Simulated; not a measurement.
# BH3O (SMILES BO): BLYP/STO-3G

What is the electronic atomisation energy of BH3O at BLYP/STO-3G? 

The results are computed with an electronic-structure code.

46 further runs of the same task are left out: 46 set aside as unsound or not needed.

## (1) The system as given

The species is BH3O (5 atoms), meant as a singlet with charge 0. As SMILES, `BO`. The coordinates come from a PBE0-D4/def2-TZVP relaxation.

Bond lengths: B1–O2 1.348 Å, B1–H3 1.196 Å, B1–H4 1.202 Å, O2–H5 0.961 Å. Angles: B1–O2–H5 113.5°, O2–B1–H3 116.8°, O2–B1–H4 120.7°, H3–B1–H4 122.5°.

## (2) A single-point energy at BLYP/STO-3G

run.yaml reads:

```yaml
crystal:
  periodic: [false, false, false]
  atoms:
    - {symbol: B, position_ang: [-0.226600, -0.352800, 0.074700]}
    - {symbol: O, position_ang: [0.413500, 0.801800, 0.345900]}
    - {symbol: H, position_ang: [-0.820300, -0.865500, 0.977800]}
    - {symbol: H, position_ang: [-0.190600, -0.828900, -1.028100]}
    - {symbol: H, position_ang: [0.874000, 1.171800, -0.411700]}
basis:
  gaussian:
    orbitals: STO-3G
accuracy: high
hamiltonian:
  xc: {name: BLYP}
```

Command:

```
$ dft run run.yaml --threads 1 --pin off --max-ram 2610MiB --events-out events.jsonl --progress --plain --runs-dir runs
```

The log of the run:

```text
Warning: RAYON_NUM_THREADS=1 ignored (pool sized by the plan → 1); use --threads N
Functional definition: BLYP
  name "BLYP"
  parameter beta = 0.0042
  parameter a = 0.04918
  parameter b = 0.132
  parameter c = 0.2533
  parameter d = 0.349
  exchange = b88_x(beta = beta)
  correlation = lyp_c(a = a, b = b, c = c, d = d)
207 factors; integrals over basis functions are off by at most 3.6e-8 eV
mean field evaluation 1: about -2734.1870 eV, gradient 8.6e0 eV
mean field evaluation 2: about -2734.2049 eV, gradient 9.6e0 eV
mean field evaluation 4: about -2734.4644 eV, gradient 3.4e-1 eV
mean field evaluation 8: about -2734.4126 eV, gradient 2.4e-3 eV
mean field evaluation 16: about -2734.4126 eV, gradient 1.6e-8 eV
mean field -2734.41258926 eV, -100.4878092040 hartree, gradient 1.6e-8 eV, S^2 0.000000; 0 other end points of the search recorded, 0 dependent functions left out
reference -2734.41262167 eV, -100.4878103950 hartree; 8, 8 occupied and 5, 5 virtual orbitals, 207 factors
Total energy: -2734.41262167 eV, -100.4878103950 hartree
```

Run time: 0.68 s. Hardware: 1 thread of Arm Neoverse V1, shared host.

## (3) The B atom

run.yaml reads:

```yaml
crystal:
  periodic: [false, false, false]
  atoms:
    - {symbol: B, position_ang: [0.000000, 0.000000, 0.000000]}
basis:
  gaussian: {orbitals: STO-3G}
magnetization: {spin_polarized: true, initial_magnetization: 1}
hamiltonian: {xc: {name: BLYP}}
accuracy: high
```

Run the same way, it converges to -24.26591 Eh (log not shown).

## (4) The H atom

input.yaml reads:

```yaml
crystal:
  periodic: [false, false, false]
  atoms:
    - symbol: H
      position_ang: [0.000000, 0.000000, 0.000000]
basis:
  gaussian:
    orbitals: STO-3G
accuracy: high
hamiltonian:
  xc: {name: BLYP}
magnetization:
  spin_polarized: true
  initial_magnetization: 1
```

Run the same way, it converges to -0.46274 Eh (log not shown).

## (5) The O atom, same level

run.yaml reads:

```yaml
crystal:
  periodic: [false, false, false]
  atoms:
    - {symbol: O, position_ang: [0.000000, 0.000000, 0.000000]}
basis:
  gaussian:
    orbitals: STO-3G
magnetization:
  spin_polarized: true
  initial_magnetization: 2
hamiltonian:
  xc: {name: BLYP}
accuracy: high
```

Run the same way, it converges to -74.00713 Eh (log not shown).

## (6) Summary of results

Level: BLYP/STO-3G.

| quantity | value |
| --- | --- |
| molecule: total energy | -100.48781 Eh |
| B atom: total energy | -24.26591 Eh |
| B atom: ⟨S²⟩ | 0.750 |
| H atom: total energy | -0.46274 Eh |
| H atom: ⟨S²⟩ | 0.750 |
| O atom: total energy | -74.00713 Eh |
| O atom: ⟨S²⟩ | 2.000 |
| electronic atomisation energy | 22.492 eV |

**Reading.** Taking the molecule apart into free atoms costs 22.49 eV (519 kcal/mol), before zero-point energy and without spin-orbit coupling. In a minimal basis such a difference can be off by several eV, whatever the method.
